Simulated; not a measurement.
# C2H6SSi: the cost of one run

Computed with an electronic-structure code, driven from Python. Level of theory: CAM-B3LYP/6-31G.

### 1 Starting point

Bond lengths: Si1–C2 1.819 Å, C2–C3 1.468 Å, C2–S4 1.711 Å, C3–S4 1.641 Å, Si1–H5 1.514 Å, Si1–H6 1.466 Å, Si1–H7 1.506 Å, C2–H8 1.085 Å, C3–H9 1.072 Å, C3–H10 1.129 Å. Angles (14 of 19 angles, heavy atoms first): Si1–C2–C3 117.9°, Si1–C2–S4 118.1°, C3–C2–S4 61.6°, C2–C3–S4 66.5°, C2–S4–C3 51.9°, Si1–C2–H8 115.6°, C3–C2–H8 116.2°, S4–C2–H8 116.8°, C2–Si1–H5 110.1°, C2–Si1–H6 115.9°, C2–Si1–H7 111.2°, C2–C3–H9 121.6°, C2–C3–H10 121.9°, S4–C3–H9 116.5°.

No structure file is read: the coordinates are typed or built in the script.

### 2 Script

The input, c2h6ssi_bde.py:

```python
"""Cost of removing each kind of hydrogen from C2H6SSi, fragments frozen."""

from dataclasses import dataclass

import dft as az


@dataclass(frozen=True)
class Options:
    basis: str = "6-31G"
    xc: str = "cam_b3lyp"


opts = Options()


def single_point(molecule, charge=0, unpaired=0):
    calc = (
        molecule.calculation()
        .basis(gaussian=opts.basis)
        .functional(opts.xc)
        .scf(lower_state_search="standard")
    )
    if charge:
        calc = calc.charge(charge)
    if unpaired:
        calc = calc.spin("collinear", total=unpaired)
    report = calc.run(threads=1).report
    if report["published_state_doubts"]:
        print("  doubts:", report["published_state_doubts"])
    return report["free_energy_ev"]

def without(molecule, index):
    rest = az.Crystal.molecule()
    for i, site in enumerate(molecule.cartesian_sites):
        if i != index:
            rest = rest.atom(site.symbol, site.position_ang)
    return rest


def main() -> None:
    c2h6ssi = (
        az.Crystal.molecule()
        .atom("Si", (-0.917, 0.9554, 0.3033))
        .atom("C", (-0.0615, -0.3815, -0.5853))
        .atom("C", (1.1995, -0.882, -0.0249))
        .atom("S", (-0.047, -1.9384, 0.1235))
        .atom("H", (-0.4664, 2.3009, -0.2241))
        .atom("H", (-0.7312, 0.9785, 1.7571))
        .atom("H", (-2.3971, 0.9347, 0.0258))
        .atom("H", (-0.1216, -0.3378, -1.6681))
        .atom("H", (2.012, -1.1871, -0.6549))
        .atom("H", (1.6135, -0.4938, 0.9506))
    )

    whole = single_point(c2h6ssi, 0)
    hydrogen = single_point(az.Crystal.molecule().atom("H", (0, 0, 0)), 0, 1)
    print(f"E(molecule) = {whole:.5f} eV, E(H) = {hydrogen:.5f} eV")
    for index in [6, 7, 9]:
        radical = single_point(without(c2h6ssi, index), 0, 1)
        print(f"H{index}: homolysis {23.060548 * (radical + hydrogen - whole):.1f} kcal/mol")
        anion = single_point(without(c2h6ssi, index), -1)
        print(f"H{index}: loss of a proton {23.060548 * (anion - whole):.1f} kcal/mol")


if __name__ == "__main__":
    main()
```

### 3 The input behind the calls

The package turns the script's settings into the engine's input (first run):

```yaml
crystal:
  periodic: [false, false, false]
  atoms:
    - { symbol: Si, position_ang: [-0.917, 0.9554, 0.3033] }
    - { symbol: C, position_ang: [-0.0615, -0.3815, -0.5853] }
    - { symbol: C, position_ang: [1.1995, -0.882, -0.0249] }
    - { symbol: S, position_ang: [-0.047, -1.9384, 0.1235] }
    - { symbol: H, position_ang: [-0.4664, 2.3009, -0.2241] }
    - { symbol: H, position_ang: [-0.7312, 0.9785, 1.7571] }
    - { symbol: H, position_ang: [-2.3971, 0.9347, 0.0258] }
    - { symbol: H, position_ang: [-0.1216, -0.3378, -1.6681] }
    - { symbol: H, position_ang: [2.012, -1.1871, -0.6549] }
    - { symbol: H, position_ang: [1.6135, -0.4938, 0.9506] }
basis:
  gaussian:
    orbitals: "6-31G"
hamiltonian:
  xc: cam_b3lyp
scf:
  lower_state_search: standard
```

### 4 Running it

Run with:

```bash
> python c2h6ssi_bde.py
```

What time and memory should one allow on 1 thread of Arm Neoverse V1, shared host?

About 22 s, with a peak of 0.24 GiB.
